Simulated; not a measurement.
# TeSe2: the cost of one run

Program: an electronic-structure code. Level of theory: DFT PBE, scalar-relativistic, plane waves, PAW. These are calculated values, not measurements.

1 further run of the same task is left out (it didn't finish).

### 1 The system as given

It takes space group C2 (No. 5, monoclinic). Conventional cell: a = 8.088 Å, b = 4.371 Å, c = 5.286 Å, α = 90.00°, β = 91.59°, γ = 90.00°. Around Te (site symmetry 2) lie 2 Se at 2.59 Å. Se (site symmetry 1) has 1 Se at 2.41 Å and 1 Te at 2.59 Å as nearest neighbours.

As a file:

```xyz
3
Lattice="0.0000 -4.3713 0.0000 -4.0440 2.1857 0.0000 0.1465 0.0000 -5.2838" Properties=species:S:1:pos:R:3 pbc="T T T"
Te    0.0732   -3.2950   -2.6419
Se   -0.8584   -0.5382   -0.8441
Se   -3.0391    1.6475   -4.4396
```

The structure comes from the Materials Project (structure only).

### 2 Ground state at the listed geometry

The input, input.yaml:

```yaml
crystal:
  lattice:
    - [0.0, -4.37132384, 0.0]
    - [-4.043962919, 2.18566192, 0.0]
    - [0.1464694375, 0.0, -5.2837660556]
  atoms:
    - { symbol: Te, position: [0.75377846, 0.0, 0.5] }
    - { symbol: Se, position: [0.23213708, 0.21805162, 0.15975792] }
    - { symbol: Se, position: [0.01408546, 0.78194838, 0.84024208] }
basis:
  ecutwfc: 420
  fft_grid_basis: typed
kpoints:
  mp_grid: { grid: [8, 8, 6] }
hamiltonian:
  xc: pbe
  pseudopotentials: { kind: paw }
scf:
  occupations: { method: gaussian, width: 0.05 }
output:
  forces: true
  stress: true
  eigenvalues: true
  bader: true
  write_density: true
  volumetric_format: npy
  elf: true
```

Started as:

```
dft run input.yaml --threads 1 --pin off --max-ram 2560MiB --backend cpu --events-out ev --progress --plain --runs-dir out
```

Q: Estimate wall time and peak memory on 1 thread of Arm Neoverse N1, shared host.

About 1.8 min, with a peak of 0.47 GiB.
